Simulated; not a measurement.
**CuRh2: relaxing cell and atoms at 5 GPa**

The start is CuRh2, a known structure type filled with other elements, at an estimated volume. Where does it settle when we relax cell and atoms at 5 GPa, and what is it like there?

Computed, not measured: unnamed code, DFT, PBE, no spin polarisation, plane waves, PAW.

### 1 The system as given

It takes space group Fd-3m (No. 227, cubic). Conventional cell: a = 6.772 Å, b = 6.772 Å, c = 6.772 Å, α = 90.00°, β = 90.00°, γ = 90.00°. Rh (site symmetry -3m) is surrounded by 6 Rh at 2.39 Å. Cu (site symmetry -43m) is surrounded by 12 Rh at 2.81 Å and 4 Cu at 2.93 Å.

In its conventional cell, by symmetry (the run takes the cell typed in the input):

```cif
data_structure
_symmetry_space_group_name_H-M 'Fd-3m:1'
_symmetry_Int_Tables_number 227
_cell_length_a 6.7724
_cell_length_b 6.7724
_cell_length_c 6.7724
_cell_angle_alpha 90.000
_cell_angle_beta 90.000
_cell_angle_gamma 90.000
_cell_volume 310.61
loop_
_atom_site_label
_atom_site_type_symbol
_atom_site_symmetry_multiplicity
_atom_site_Wyckoff_symbol
_atom_site_fract_x
_atom_site_fract_y
_atom_site_fract_z
_atom_site_occupancy
Rh1 Rh 16 c 0.12500 0.12500 0.12500 1
Cu1 Cu 8 b 0.00000 0.00000 0.50000 1
```

The first density is read from a saved solution for the starting cell.

### 2 The relaxation

input.yaml

```yaml
crystal:
  lattice:
    - [0.0, 3.386182, 3.386182]
    - [3.386182, 0.0, 3.386182]
    - [3.386182, 3.386182, 0.0]
  atoms:
    - { symbol: Rh, position: [0.625, 0.625, 0.625] }
    - { symbol: Rh, position: [0.125, 0.625, 0.625] }
    - { symbol: Rh, position: [0.625, 0.625, 0.125] }
    - { symbol: Rh, position: [0.625, 0.125, 0.625] }
    - { symbol: Cu, position: [0.0, 0.0, 0.0] }
    - { symbol: Cu, position: [0.25, 0.25, 0.25] }
  symmetry: { tolerance: 0.0003 }
kpoints:
  mp_grid: { grid: [9, 9, 9], shift: [0, 0, 0] }
magnetization:
  spin_polarized: false
scf:
  occupations: { method: gaussian, width: 0.0735 }
  lower_state_search: "off"
hamiltonian:
  pseudopotentials: { kind: paw }
  xc: pbe
basis:
  ecutwfc: 420
  fft_grid_basis: typed
relax:
  max_steps: 80
  cell: { p_target: 5.0 }
output:
  forces: true
  stress: true
  eigenvalues: true
  bader: true
  populations: true
  elf: true
  write_potential: true
  volumetric_format: npy
  dos:
    e_range: [-12, 8]
    de: 0.05
    projected: { site_lists: { Cu: [Cu], Rh: [Rh] } }
  write_density: true
checkpoint:
  read: saved_state
```

Command:

```console
$ dft run input.yaml --threads 2 --pin off --max-ram 3584MiB --backend cpu --events-out ev --progress --plain --runs-dir out
```

The program printed:

```text
Warning: checkpoint.read: basis.xc_grid differs: saved 1, current 2 (points along each axis for each point of the dense box; where the key is left out runs that use forces, runs that use the stress, dielectric runs by a finite field, finite-displacement phonons, runs of phonons.displacement_patterns under a GGA or a meta-GGA, phonons by method: dfpt, dielectric runs by the response, runs on support functions, runs on PAW files under a meta-GGA or a hybrid on one, runs at kind: all_electron or under a hybrid on a GGA, runs under a text's formulas of a gradient, and runs on PAW files that evaluate rPW86 or Becke's exchange or LYP's correlation can take a finer level, which can go by the root key accuracy; a number is taken as typed: the saved number, typed, holds this deck to the state's level, where the deck is accepted there); the SCF iterates at this deck's level from the saved density; a trajectory continued from that state goes on on another energy surface; basis.xc_grid: 1, typed and accepted, keeps it on the saved one
Warning: RAYON_NUM_THREADS=2 ignored (pool sized by the plan → 2); use --threads N
Engine: dft, aarch64-unknown-linux-gnu
Pseudopotentials: kind: paw
Pseudopotential: Rh, paw, valence charge 17, recommended cutoff 420 eV (normal), Rh.paw
Pseudopotential: Cu, paw, valence charge 19, recommended cutoff 420 eV (normal), Cu.paw
Functional definition: PBE
  parameter kappa = 0.804
  parameter beta = 0.06672455060314922
  exchange = pbe_x(kappa = kappa, mu = beta*pi^2/3)
  correlation = pbe_c(beta = beta)
Crystal: 6 atoms, lattice volume = 77.653 Å³
Basis set: ecut = 420 eV, 1471 PW (Γ), exchange–correlation on 72×72×72 points (8 copies of the dense FFT grid, shifted against one another)
Bands: 64, of which v1, the nominal top of the filled ones, is band 53 counted from 1 (52 counted from 0)
Symmetry: 48 space group operations
Space group: Fd-3m (ITA 227), of the structure as read, at distance tolerance 1.3e-3 Å
k-points: 35 of 729
Non-local potential: Rh, projectors of the file, l = 0: 3, l = 1: 2, l = 2: 2, l = 3: 1
Non-local potential: Cu, projectors of the file, l = 0: 3, l = 1: 2, l = 2: 3, l = 3: 1
PAW form: soft (Blöchl's): semilocal exchange-correlation on the pseudo side does not see the compensation charge
PAW one-centre angular grid: Rh, 590 points (default); XC on 64 Gauss nodes
PAW one-centre angular grid: Cu, 590 points (default); XC on 64 Gauss nodes
Initial density: read from a saved state, or passed on in memory by an earlier SCF of this step, an earlier step, the calling program or the single point that the run made first
Initial wavefunctions: pseudopotential atomic-orbital guess
Functional: x = pbe(κ = 0.804, μ = 0.2195149727645171), c = pbe(β = 0.06672455060314922)
iter 1 solved again at ethr=7.09e-6 eV; its pass at ethr=3.10e-3 eV (dr2=7.51e-3 eV) is discarded
SCF iter   1: F=—  HF=-38857.540864 eV  |F-HF|=—  |Δ(HF+E_count)|=         —  Δρ=6.91e-3  dr2=6.00e-3  ethr=7.09e-6  ⟨swp⟩=2.5  Hψ=11032  notcnv=0
preconditioner: auto → Kerker (q_TF=auto, 2.874 Å⁻¹)  [metal: Δε(μ)=0.004 eV  Ē_g=8.009 eV  σ=0.073 eV  W_gap=0.03  n_scr=26 (ndim 8)  ℏωp=32.1 eV  f_vac=0.000  D(μ)=13.02/eV (n_scr^D=228)]
SCF iter   2: F=—  HF=-38857.544161 eV  |F-HF|=—  |Δ(HF+E_count)|=   3.30e-3  Δρ=3.59e-3  dr2=1.76e-3  ethr=5.66e-6  ⟨swp⟩=1.0  Hψ=2240  notcnv=0
SCF iter   3: F=—  HF=-38857.545400 eV  |F-HF|=—  |Δ(HF+E_count)|=   1.24e-3  Δρ=5.23e-4  dr2=1.63e-4  ethr=1.66e-6  ⟨swp⟩=2.9  Hψ=3429  notcnv=0
SCF iter   4: F=—  HF=-38857.545381 eV  |F-HF|=—  |Δ(HF+E_count)|=   1.86e-5  Δρ=1.64e-4  dr2=1.56e-5  ethr=1.53e-7  ⟨swp⟩=2.0  Hψ=2576  notcnv=0
SCF iter   5: F=—  HF=-38857.545379 eV  |F-HF|=—  |Δ(HF+E_count)|=   1.76e-6  Δρ=3.90e-5  dr2=1.00e-6  ethr=1.47e-8  ⟨swp⟩=2.7  Hψ=3221  notcnv=0
SCF iter   6: F=—  HF=-38857.545379 eV  |F-HF|=—  |Δ(HF+E_count)|=   2.03e-7  Δρ=2.41e-5  dr2=1.36e-7  ethr=9.47e-10  ⟨swp⟩=2.3  Hψ=3489  notcnv=0
SCF iter   7: F=-38857.545379 eV  HF=-38857.545379 eV  |F-HF|=1.11e-8  |Δ(HF+E_count)|=   1.19e-8  Δρ=4.60e-6  dr2=1.88e-8  ethr=9.43e-11  ⟨swp⟩=7.1  Hψ=13119  notcnv=0
SCF 1 converged in 7 iterations: F = -38857.545379 eV  dr2 = 1.88e-8
relax step   1: F+E_penalty+E_count = -38857.54537896 eV  Δ(F+E_penalty+E_count) = +0.000e0 eV  max|allowed force component| = 4.626e-18 eV/Å  Δτ_max = 0.0000 Å  P = +39.726 GPa  Ω = 77.653 Å³  (7 SCF iters, dr2 threshold 1.00e-7 eV, accepted)
Crystal: 6 atoms, lattice volume = 89.573 Å³
Basis set: ecut = 420 eV, 1807 PW (Γ), exchange–correlation on 72×72×72 points (8 copies of the dense FFT grid, shifted against one another)
Initial density: handed on by an earlier stage of this run
Initial wavefunctions: those handed on with the density
iter 1 solved again at ethr=3.24e-4 eV; its pass at ethr=3.10e-3 eV (dr2=3.44e-1 eV) is discarded
SCF iter   1: F=—  HF=-38858.988660 eV  |F-HF|=—  |Δ(HF+E_count)|=         —  Δρ=2.42e-2  dr2=3.45e-1  ethr=3.24e-4  ⟨swp⟩=2.4  Hψ=12004  notcnv=0
preconditioner: auto → Kerker (q_TF=auto, 2.806 Å⁻¹)  [metal: Δε(μ)=0.012 eV  Ē_g=6.982 eV  σ=0.073 eV  W_gap=0.09  n_scr=26 (ndim 8)  ℏωp=29.9 eV  f_vac=0.000  D(μ)=14.43/eV (n_scr^D=258)]
SCF iter   2: F=—  HF=-38858.937197 eV  |F-HF|=—  |Δ(HF+E_count)|=   5.15e-2  Δρ=6.46e-3  dr2=3.83e-2  ethr=3.24e-4  ⟨swp⟩=2.0  Hψ=3236  notcnv=0
SCF iter   3: F=—  HF=-38858.927813 eV  |F-HF|=—  |Δ(HF+E_count)|=   9.38e-3  Δρ=3.70e-3  dr2=1.18e-2  ethr=3.61e-5  ⟨swp⟩=1.9  Hψ=2906  notcnv=0
SCF iter   4: F=—  HF=-38858.926193 eV  |F-HF|=—  |Δ(HF+E_count)|=   1.62e-3  Δρ=1.38e-3  dr2=1.98e-3  ethr=1.11e-5  ⟨swp⟩=2.0  Hψ=2807  notcnv=0
SCF iter   5: F=—  HF=-38858.926133 eV  |F-HF|=—  |Δ(HF+E_count)|=   5.95e-5  Δρ=4.62e-4  dr2=2.70e-4  ethr=1.87e-6  ⟨swp⟩=1.1  Hψ=2448  notcnv=0  defer=1
SCF iter   6: F=—  HF=-38858.926123 eV  |F-HF|=—  |Δ(HF+E_count)|=   1.03e-5  Δρ=1.02e-4  dr2=1.56e-5  ethr=2.54e-7  ⟨swp⟩=1.2  Hψ=2292  notcnv=0  defer=1
SCF iter   7: F=—  HF=-38858.926125 eV  |F-HF|=—  |Δ(HF+E_count)|=   2.34e-6  Δρ=5.15e-5  dr2=1.24e-6  ethr=1.48e-8  ⟨swp⟩=2.0  Hψ=3781  notcnv=0  defer=1
SCF iter   8: F=-38858.926125 eV  HF=-38858.926125 eV  |F-HF|=9.04e-8  |Δ(HF+E_count)|=   8.94e-8  Δρ=2.02e-5  dr2=1.74e-7  ethr=5.66e-10  ⟨swp⟩=11.6  Hψ=17003  notcnv=0
SCF 2 converged in 8 iterations: F = -38858.926125 eV  dr2 = 1.74e-7
relax step   2: F+E_penalty+E_count = -38858.92612513 eV  Δ(F+E_penalty+E_count) = -1.381e0 eV  max|allowed force component| = 1.022e-17 eV/Å  Δτ_max = 0.0000 Å  P = +2.445 GPa  Ω = 89.573 Å³  energy of the carried Pulay correction = -1.129e-2 eV  (8 SCF iters, dr2 threshold 6.00e-7 eV, accepted)
Crystal: 6 atoms, lattice volume = 88.641 Å³
Basis set: ecut = 420 eV, 1759 PW (Γ), exchange–correlation on 72×72×72 points (8 copies of the dense FFT grid, shifted against one another)
iter 1 solved again at ethr=1.70e-6 eV; its pass at ethr=3.10e-3 eV (dr2=1.80e-3 eV) is discarded
SCF iter   1: F=—  HF=-38858.907292 eV  |F-HF|=—  |Δ(HF+E_count)|=         —  Δρ=1.67e-3  dr2=1.67e-3  ethr=1.70e-6  ⟨swp⟩=2.0  Hψ=9233  notcnv=0
preconditioner: auto → Kerker (q_TF=auto, 2.811 Å⁻¹)  [metal: Δε(μ)=0.006 eV  Ē_g=7.026 eV  σ=0.073 eV  W_gap=0.05  n_scr=26 (ndim 8)  ℏωp=30.0 eV  f_vac=0.000  D(μ)=14.84/eV (n_scr^D=258)]
SCF iter   2: F=—  HF=-38858.907024 eV  |F-HF|=—  |Δ(HF+E_count)|=   2.68e-4  Δρ=5.35e-4  dr2=2.59e-4  ethr=1.57e-6  ⟨swp⟩=2.0  Hψ=2604  notcnv=0
SCF iter   3: F=—  HF=-38858.906966 eV  |F-HF|=—  |Δ(HF+E_count)|=   5.74e-5  Δρ=2.70e-4  dr2=5.53e-5  ethr=2.44e-7  ⟨swp⟩=2.4  Hψ=3312  notcnv=0
SCF iter   4: F=—  HF=-38858.906959 eV  |F-HF|=—  |Δ(HF+E_count)|=   7.31e-6  Δρ=7.39e-5  dr2=5.40e-6  ethr=5.22e-8  ⟨swp⟩=2.0  Hψ=2784  notcnv=0
SCF iter   5: F=—  HF=-38858.906960 eV  |F-HF|=—  |Δ(HF+E_count)|=   5.36e-7  Δρ=5.75e-5  dr2=3.43e-6  ethr=5.10e-9  ⟨swp⟩=2.1  Hψ=3137  notcnv=0
SCF iter   6: F=-38858.906959 eV  HF=-38858.906959 eV  |F-HF|=1.14e-7  |Δ(HF+E_count)|=   2.66e-7  Δρ=6.62e-6  dr2=7.84e-8  ethr=5.66e-10  ⟨swp⟩=7.1  Hψ=15111  notcnv=0
the search or the solves at the SCF's close seem to have found levels that the self-consistency loop had missed (the run counts 1). By its estimate they hold under 1e-12 electrons; where the run keeps them, the occupations were computed again with them
SCF 3 converged in 6 iterations: F = -38858.906959 eV  dr2 = 7.84e-8
relax step   3: F+E_penalty+E_count = -38858.90695921 eV  Δ(F+E_penalty+E_count) = +1.917e-2 eV  max|allowed force component| = 1.214e-17 eV/Å  Δτ_max = 0.0000 Å  P = +4.448 GPa  Ω = 88.641 Å³  energy of the carried Pulay correction = -1.046e-2 eV  (6 SCF iters, dr2 threshold 6.00e-7 eV, accepted)
Crystal: 6 atoms, lattice volume = 88.388 Å³
iter 1 solved again at ethr=1.22e-7 eV; its pass at ethr=3.10e-3 eV (dr2=1.30e-4 eV) is discarded
SCF iter   1: F=—  HF=-38858.899728 eV  |F-HF|=—  |Δ(HF+E_count)|=         —  Δρ=4.53e-4  dr2=1.23e-4  ethr=1.22e-7  ⟨swp⟩=2.0  Hψ=8802  notcnv=0
preconditioner: auto → Kerker (q_TF=auto, 2.812 Å⁻¹)  [metal: Δε(μ)=0.006 eV  Ē_g=7.050 eV  σ=0.073 eV  W_gap=0.05  n_scr=26 (ndim 8)  ℏωp=30.1 eV  f_vac=0.000  D(μ)=14.78/eV (n_scr^D=258)]
SCF iter   2: F=—  HF=-38858.899708 eV  |F-HF|=—  |Δ(HF+E_count)|=   2.01e-5  Δρ=1.55e-4  dr2=2.15e-5  ethr=1.16e-7  ⟨swp⟩=2.0  Hψ=2537  notcnv=0
SCF iter   3: F=—  HF=-38858.899704 eV  |F-HF|=—  |Δ(HF+E_count)|=   4.76e-6  Δρ=6.66e-5  dr2=3.38e-6  ethr=2.02e-8  ⟨swp⟩=2.5  Hψ=2954  notcnv=0
iter 4 did not close the SCF: its close was put off for the readings that it lacked (scf_convergence_deferred on its scf_iter line)
SCF iter   4: F=-38858.899703 eV  HF=-38858.899703 eV  |F-HF|=1.76e-7  |Δ(HF+E_count)|=   3.35e-7  Δρ=2.15e-5  dr2=4.50e-7  ethr=3.19e-9  ⟨swp⟩=2.0  Hψ=2826  notcnv=0
iter 5 did not close the SCF: its close was put off for the readings that it lacked (scf_convergence_deferred on its scf_iter line)
SCF iter   5: F=-38858.899703 eV  HF=-38858.899703 eV  |F-HF|=2.31e-7  |Δ(HF+E_count)|=   2.20e-8  Δρ=1.43e-5  dr2=2.32e-7  ethr=4.24e-10  ⟨swp⟩=2.3  Hψ=3322  notcnv=0
SCF iter   6: F=-38858.899703 eV  HF=-38858.899703 eV  |F-HF|=5.06e-9  |Δ(HF+E_count)|=   1.64e-8  Δρ=1.79e-6  dr2=4.98e-9  ethr=2.19e-10  ⟨swp⟩=6.1  Hψ=13412  notcnv=0
SCF 4 converged in 6 iterations: F = -38858.899703 eV  dr2 = 4.98e-9
relax step   4: F+E_penalty+E_count = -38858.89970322 eV  Δ(F+E_penalty+E_count) = +7.256e-3 eV  max|allowed force component| = 1.330e-17 eV/Å  Δτ_max = 0.0000 Å  P = +5.013 GPa  Ω = 88.388 Å³  energy of the carried Pulay correction = -1.024e-2 eV  (6 SCF iters, dr2 threshold 6.00e-7 eV, accepted)
Initial wavefunctions: pseudopotential atomic-orbital guess (no wavefunctions were taken with the density)
iter 1 solved again at ethr=2.52e-7 eV; its pass at ethr=3.10e-3 eV (dr2=2.67e-4 eV) is discarded
SCF iter   1: F=—  HF=-38858.900946 eV  |F-HF|=—  |Δ(HF+E_count)|=         —  Δρ=1.91e-3  dr2=8.13e-5  ethr=2.52e-7  ⟨swp⟩=3.0  Hψ=12832  notcnv=0
preconditioner: auto → Kerker (q_TF=auto, 2.812 Å⁻¹)  [metal: Δε(μ)=0.006 eV  Ē_g=7.051 eV  σ=0.073 eV  W_gap=0.05  n_scr=26 (ndim 8)  ℏωp=30.1 eV  f_vac=0.000  D(μ)=14.77/eV (n_scr^D=258)]
SCF iter   2: F=—  HF=-38858.907429 eV  |F-HF|=—  |Δ(HF+E_count)|=   6.48e-3  Δρ=9.75e-4  dr2=2.21e-5  ethr=7.67e-8  ⟨swp⟩=1.9  Hψ=2274  notcnv=0
SCF iter   3: F=—  HF=-38858.909655 eV  |F-HF|=—  |Δ(HF+E_count)|=   2.23e-3  Δρ=5.84e-5  dr2=1.28e-6  ethr=2.09e-8  ⟨swp⟩=2.8  Hψ=3814  notcnv=0
SCF iter   4: F=—  HF=-38858.909653 eV  |F-HF|=—  |Δ(HF+E_count)|=   2.02e-6  Δρ=1.11e-5  dr2=2.95e-8  ethr=1.20e-9  ⟨swp⟩=2.0  Hψ=2928  notcnv=0
SCF iter   5: F=—  HF=-38858.909653 eV  |F-HF|=—  |Δ(HF+E_count)|=   1.25e-7  Δρ=6.65e-6  dr2=1.90e-8  ethr=2.78e-11  ⟨swp⟩=2.3  Hψ=3572  notcnv=0
SCF iter   6: F=—  HF=-38858.909653 eV  |F-HF|=—  |Δ(HF+E_count)|=   2.41e-8  Δρ=3.47e-6  dr2=6.61e-9  ethr=1.80e-11  ⟨swp⟩=1.0  Hψ=2240  notcnv=0
SCF iter   7: F=—  HF=-38858.909653 eV  |F-HF|=—  |Δ(HF+E_count)|=  8.73e-11  Δρ=6.13e-7  dr2=2.21e-10  ethr=6.24e-12  ⟨swp⟩=2.7  Hψ=3431  notcnv=0
```

(Continued in part 2 of 2.)

Time and hardware: the run behind this (6 atoms in its input) took 51 s of wall time on 2 threads of Arm Neoverse V2. The host was shared, so the time is rough. The program was a development build.
